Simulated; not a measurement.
# Tl4Se3: a short molecular-dynamics run

A trajectory of Tl4Se3, a defect cell with 7 atoms that was not relaxed first: 20 steps of 1.5 fs at constant energy, with velocities drawn for 100 K.

Program: an electronic-structure code. Level of theory: DFT LDA, plane waves, PAW, scalar-relativistic, no spin polarisation. These are calculated values, not measurements.

### Step 1. The starting structure

The cell holds 7 atoms (Se3Tl4): a = 7.590 Å, b = 7.435 Å, c = 4.363 Å, α = 89.27°, β = 72.48°, γ = 98.72°.

As a file:

```cif
data_structure
_symmetry_space_group_name_H-M 'P 1'
_symmetry_Int_Tables_number 1
_cell_length_a 7.5896
_cell_length_b 7.4347
_cell_length_c 4.3625
_cell_angle_alpha 89.273
_cell_angle_beta 72.477
_cell_angle_gamma 98.717
_cell_volume 231.58
loop_
_atom_site_label
_atom_site_type_symbol
_atom_site_fract_x
_atom_site_fract_y
_atom_site_fract_z
_atom_site_occupancy
Se1 Se 0.11359 0.12819 0.42113 1
Se2 Se 0.17464 0.69346 0.93175 1
Se3 Se 0.65848 0.92111 0.16451 1
Tl1 Tl 0.96992 0.02674 0.06325 1
Tl2 Tl 0.01142 0.45227 0.51761 1
Tl3 Tl 0.45796 0.76497 0.70817 1
Tl4 Tl 0.48751 0.22859 0.23716 1
```

### Step 2. Dynamics

input.yaml

```yaml
crystal:
  lattice:
    - [-3.039764, 6.197505, 3.154742]
    - [3.050212, -2.983133, 6.088692]
    - [3.074686, 3.094492, 0.043443]
  atoms:
    - { symbol: Se, position: [0.113593, 0.128193, 0.421128] }
    - { symbol: Se, position: [0.17464, 0.693462, 0.931749] }
    - { symbol: Se, position: [0.658484, 0.921107, 0.164509] }
    - { symbol: Tl, position: [0.969923, 0.026738, 0.063254] }
    - { symbol: Tl, position: [0.011419, 0.452274, 0.517611] }
    - { symbol: Tl, position: [0.457961, 0.764968, 0.708166] }
    - { symbol: Tl, position: [0.487514, 0.228592, 0.237165] }
kpoints:
  mp_grid: { grid: [2, 2, 4] }
magnetization:
  spin_polarized: false
scf:
  occupations: { method: fermi_dirac, width: 0.05 }
hamiltonian:
  pseudopotentials: { kind: paw }
  xc: lda
basis:
  ecutwfc: 420
md:
  timestep: 1.5
  n_steps: 20
  ensemble: nve
  temperature: 100.0
  initial_velocities: maxwell_boltzmann
  seed: 552698
```

Started as:

```sh
$ dft run input.yaml --threads 2 --pin off --max-ram 2560MiB --backend cpu --events-out ev --progress --plain --runs-dir out
```

Log, cut to the lines that bear on the results:

```text
Warning: md: disabling space-group detection — thermal motion breaks the input geometry's symmetry, so no spatial operation reduces the k-mesh or symmetrises the density; time reversal is kept, so that k and −k are solved as one point where they differ and the mesh holds both, and exact [...]
Warning: RAYON_NUM_THREADS=2 ignored (pool sized by the plan → 2); use --threads N
[...]
Pseudopotentials: kind: paw
Pseudopotential: Se, paw, valence charge 16, recommended cutoff 420 eV (normal), Se.paw
Pseudopotential: Tl, paw, valence charge 13, recommended cutoff 420 eV (normal), Tl.paw
Functional definition: SPW92
[...]
Crystal: 7 atoms, lattice volume = 231.582 Å³
Basis set: ecut = 420 eV, 4535 PW (Γ)
Bands: 60, of which v1, the nominal top of the filled ones, is band 50 counted from 1 (49 counted from 0)
Symmetry: 1 space group operations
k-points: 12 of 16 (time reversal used)
[...]
SCF iter   1: F=—  HF=-60731.073926 eV  |F-HF|=—  |Δ(HF+E_count)|=         —  Δρ=5.31e-3  dr2=1.01e-1  ethr=1.77e-3  ⟨swp⟩=6.6  Hψ=2980  notcnv=0  defer=8
[...]
md step     0: t =     0.00 fs  T =   100.0 K  F+E_penalty+E_count = -60731.04496805 eV  E_kin = 0.077556 eV  conserved = -60730.96741205 eV  (9 SCF iters)
[...]
md step     6: t =     9.00 fs  T =  1223.5 K  F+E_penalty+E_count = -60731.91934988 eV  E_kin = 0.948902 eV  conserved = -60730.97044776 eV  (3 SCF iters)
[...]
md step     7: t =    10.50 fs  T =  1561.0 K  F+E_penalty+E_count = -60732.18171341 eV  E_kin = 1.210627 eV  conserved = -60730.97108670 eV  (3 SCF iters)
SCF iter   1: F=—  HF=-60732.448022 eV  |F-HF|=—  |Δ(HF+E_count)|=         —  Δρ=2.55e-5  dr2=1.33e-6  ethr=1.24e-8  ⟨swp⟩=2.7  Hψ=1529  notcnv=0  defer=25
```

### Step 3. The output, continued

The log, continued, cut to the lines that bear on the results:

```text
[...]
SCF iter   2: F=—  HF=-60732.447962 eV  |F-HF|=—  |Δ(HF+E_count)|=   6.01e-5  Δρ=5.85e-6  dr2=1.48e-7  ethr=1.33e-9  ⟨swp⟩=2.0  Hψ=1311  notcnv=0  defer=25
[...]
md step     8: t =    12.00 fs  T =  1903.6 K  F+E_penalty+E_count = -60732.44796168 eV  E_kin = 1.476349 eV  conserved = -60730.97161280 eV  (3 SCF iters)
[...]
md step    11: t =    16.50 fs  T =  2855.8 K  F+E_penalty+E_count = -60733.18725058 eV  E_kin = 2.214832 eV  conserved = -60730.97241882 eV  (4 SCF iters)
[...]
md step    14: t =    21.00 fs  T =  3570.9 K  F+E_penalty+E_count = -60733.74181809 eV  E_kin = 2.769481 eV  conserved = -60730.97233678 eV  (3 SCF iters)
[...]
md step    17: t =    25.50 fs  T =  4015.7 K  F+E_penalty+E_count = -60734.08627914 eV  E_kin = 3.114421 eV  conserved = -60730.97185818 eV  (3 SCF iters)
[...]
md step    20: t =    30.00 fs  T =  4238.7 K  F+E_penalty+E_count = -60734.25870496 eV  E_kin = 3.287373 eV  conserved = -60730.97133210 eV  (7 SCF iters)
SCF converged after 7 iterations
Free energy (F): -60734.258705 eV
[...]
E sigma→0 (E₀):  -60734.247499 eV
Entropy (-TS):   -0.022411 eV (-3.202 meV/atom)
Fermi energy:    6.973246 eV
[...]
--- Forces (eV/Å), atoms counted from 1 ---
  atom   1  Se    -0.33879301     0.71069064    -0.30360345
  atom   2  Se     0.13246375    -0.36911342     0.61062397
  atom   3  Se    -1.52421808    -2.16983968     0.14298422
  atom   4  Tl    -0.73092355     0.68605362    -0.17297497
  atom   5  Tl     1.43157495    -0.98605466    -0.34871937
  atom   6  Tl     1.60376844     1.76549670    -1.78239954
  atom   7  Tl    -0.57385485     0.36274660     1.85407077
[...]
--- MD trajectory: 20 steps, t = 0.0 → 30.0 fs ---
  final state: T = 4238.7 K   F+E_penalty+E_count = -60734.25870496 eV   E_kin = 3.287373 eV
  conserved energy: peak-to-peak 5.052e-3 eV (7.218e-4 eV/atom) over 30.0 fs
```

It took 63 s on 2 threads of Arm Neoverse V2, shared host; peak memory 0.55 GiB.

### Step 4. The trajectory

Every step; energies are changes from step 0; msd is the mean square displacement from the start, the centre of mass held:

```tsv
time (fs)	T (K)	potential energy change (meV/atom)	total energy change (meV/atom)	msd Se (Å²)	msd Tl (Å²)
0.0	100	0.0	0.00	0.000	0.000
1.5	117	-1.9	-0.01	0.000	0.000
3.0	215	-12.8	-0.06	0.000	0.000
4.5	386	-31.8	-0.13	0.000	0.000
6.0	621	-57.9	-0.23	0.000	0.000
7.5	905	-89.5	-0.33	0.001	0.000
9.0	1224	-124.9	-0.43	0.001	0.000
10.5	1561	-162.4	-0.52	0.002	0.000
12.0	1904	-200.4	-0.60	0.004	0.000
13.5	2239	-237.7	-0.66	0.006	0.001
15.0	2559	-273.2	-0.69	0.008	0.001
16.5	2856	-306.0	-0.72	0.011	0.001
18.0	3125	-335.8	-0.72	0.016	0.002
19.5	3363	-362.3	-0.72	0.020	0.002
21.0	3571	-385.3	-0.70	0.026	0.003
22.5	3748	-404.8	-0.68	0.033	0.004
24.0	3895	-421.2	-0.66	0.041	0.004
25.5	4016	-434.5	-0.64	0.049	0.005
27.0	4111	-445.0	-0.61	0.059	0.006
28.5	4185	-453.1	-0.58	0.069	0.007
30.0	4239	-459.1	-0.56	0.081	0.008
```

time (fs), T (K) and a bar:
```
      0.0        100 
      1.5        117 
      3.0        215 #
      4.5        386 ##
      6.0        621 ####
      7.5        905 ######
      9.0       1224 ########
     10.5       1561 ###########
     12.0       1904 #############
     13.5       2239 ################
     15.0       2559 ##################
     16.5       2856 ####################
     18.0       3125 ######################
     19.5       3363 ########################
     21.0       3571 #########################
     22.5       3748 ##########################
     24.0       3895 ############################
     25.5       4016 ############################
     27.0       4111 #############################
     28.5       4185 ##############################
     30.0       4239 ##############################
```

### Step 5. Frames from the trajectory

Extended XYZ, with forces in eV/Å:

```xyz
7
Lattice="-3.040 6.198 3.155 3.050 -2.983 6.089 3.075 3.094 0.043" Properties=species:S:1:pos:R:3:forces:R:3 pbc="T T T" time_fs=3.0 T=215 dE=-0.0893
Se    1.344    1.629    1.160    1.487    4.322    1.314
Se    4.447    1.898    4.808    7.482   -4.693   -6.890
Se    1.316    1.846    7.687    0.800   -2.984   -3.096
Tl   -2.672    6.126    3.225   -4.152   -1.000    0.321
Tl    2.936    0.322    2.815    1.425   -1.238    0.447
Tl    3.117    2.748    6.137   -6.894    5.478    6.390
Tl   -0.055    3.071    2.939   -0.148    0.115    1.515
7
Lattice="-3.040 6.198 3.155 3.050 -2.983 6.089 3.075 3.094 0.043" Properties=species:S:1:pos:R:3:forces:R:3 pbc="T T T" time_fs=7.5 T=905 dE=-0.6267
Se    1.351    1.644    1.166    1.277    3.930    1.044
Se    4.460    1.891    4.786    6.289   -3.955   -5.744
Se    1.321    1.845    7.672    0.593   -2.913   -2.834
Tl   -2.674    6.124    3.224   -3.844   -0.763    0.396
Tl    2.936    0.320    2.818    1.439   -1.247    0.411
Tl    3.109    2.753    6.147   -5.568    4.806    5.177
Tl   -0.054    3.069    2.937   -0.186    0.143    1.549
7
Lattice="-3.040 6.198 3.155 3.050 -2.983 6.089 3.075 3.094 0.043" Properties=species:S:1:pos:R:3:forces:R:3 pbc="T T T" time_fs=12.0 T=1904 dE=-1.4030
Se    1.362    1.668    1.175    0.978    3.357    0.680
Se    4.488    1.873    4.749    4.569   -2.908   -4.026
Se    1.327    1.837    7.649    0.246   -2.784   -2.379
Tl   -2.681    6.121    3.223   -3.359   -0.457    0.416
Tl    2.938    0.317    2.823    1.458   -1.252    0.346
Tl    3.096    2.762    6.162   -3.657    3.871    3.360
Tl   -0.054    3.066    2.938   -0.235    0.174    1.603
7
Lattice="-3.040 6.198 3.155 3.050 -2.983 6.089 3.075 3.094 0.043" Properties=species:S:1:pos:R:3:forces:R:3 pbc="T T T" time_fs=15.0 T=2559 dE=-1.9121
Se    1.371    1.689    1.182    0.755    2.916    0.424
Se    4.513    1.857    4.719    3.432   -2.222   -2.867
Se    1.332    1.828    7.631   -0.042   -2.682   -1.995
Tl   -2.687    6.119    3.223   -2.970   -0.239    0.391
Tl    2.940    0.314    2.825    1.469   -1.248    0.277
Tl    3.085    2.770    6.174   -2.368    3.277    2.122
Tl   -0.054    3.064    2.939   -0.276    0.198    1.646
7
Lattice="-3.040 6.198 3.155 3.050 -2.983 6.089 3.075 3.094 0.043" Properties=species:S:1:pos:R:3:forces:R:3 pbc="T T T" time_fs=18.0 T=3125 dE=-2.3509
Se    1.380    1.713    1.190    0.526    2.458    0.184
Se    4.542    1.839    4.686    2.433   -1.626   -1.834
Se    1.336    1.816    7.611   -0.358   -2.576   -1.567
Tl   -2.694    6.117    3.223   -2.549   -0.024    0.337
Tl    2.942    0.310    2.829    1.477   -1.234    0.185
Tl    3.073    2.780    6.187   -1.205    2.777    1.002
Tl   -0.054    3.062    2.940   -0.324    0.225    1.692
7
Lattice="-3.040 6.198 3.155 3.050 -2.983 6.089 3.075 3.094 0.043" Properties=species:S:1:pos:R:3:forces:R:3 pbc="T T T" time_fs=22.5 T=3748 dE=-2.8339
Se    1.395    1.754    1.201    0.187    1.774   -0.104
Se    4.590    1.809    4.632    1.270   -0.949   -0.612
Se    1.342    1.793    7.577   -0.842   -2.423   -0.891
Tl   -2.707    6.114    3.223   -1.883    0.276    0.201
Tl    2.947    0.304    2.833    1.478   -1.182    0.009
Tl    3.054    2.797    6.208    0.199    2.233   -0.363
Tl   -0.054    3.060    2.944   -0.409    0.272    1.760
7
Lattice="-3.040 6.198 3.155 3.050 -2.983 6.089 3.075 3.094 0.043" Properties=species:S:1:pos:R:3:forces:R:3 pbc="T T T" time_fs=27.0 T=4111 dE=-3.1152
Se    1.411    1.800    1.212   -0.134    1.121   -0.268
Se    4.642    1.776    4.577    0.487   -0.529    0.226
Se    1.346    1.763    7.542   -1.286   -2.276   -0.240
Tl   -2.722    6.111    3.224   -1.196    0.537   -0.003
Tl    2.953    0.297    2.838    1.458   -1.082   -0.200
Tl    3.036    2.815    6.227    1.176    1.906   -1.333
Tl   -0.054    3.058    2.950   -0.506    0.325    1.819
7
Lattice="-3.040 6.198 3.155 3.050 -2.983 6.089 3.075 3.094 0.043" Properties=species:S:1:pos:R:3:forces:R:3 pbc="T T T" time_fs=30.0 T=4239 dE=-3.2137
Se    1.421    1.832    1.220   -0.339    0.711   -0.304
Se    4.677    1.753    4.541    0.132   -0.369    0.611
Se    1.347    1.740    7.517   -1.524   -2.170    0.143
Tl   -2.732    6.109    3.224   -0.731    0.686   -0.173
Tl    2.958    0.291    2.841    1.432   -0.986   -0.349
Tl    3.024    2.829    6.240    1.604    1.765   -1.782
Tl   -0.055    3.057    2.955   -0.574    0.363    1.854
```

### Step 6. Summary of results

| quantity | value |
| --- | --- |
| length | 20 steps of 1.5 fs |
| temperature, first and last step | 100 and 4239 K |
| temperature, second half | mean 3606 K, from 2559 to 4239 K |
| potential energy, second half | -389 meV/atom from the start |
| largest change of the total energy | 0.72 meV/atom |
| mean square displacement, second half | Se 0.038, Tl 0.004 Å² |

**Reading.** The temperature starts at 100 K and averages 3606 K in the second half, where it still rises, from 2559 to 4239 K; the start was no minimum (force components up to 7.7 eV/Å), and the potential energy that it sheds (389 meV/atom) turns into motion. The total energy strays from its start by at most 0.72 meV/atom, 0.3 % of the mean kinetic energy, so a step of 1.5 fs is short enough over this time. A run of 30 fs with 7 atoms shows the motion but fixes no equilibrium value.
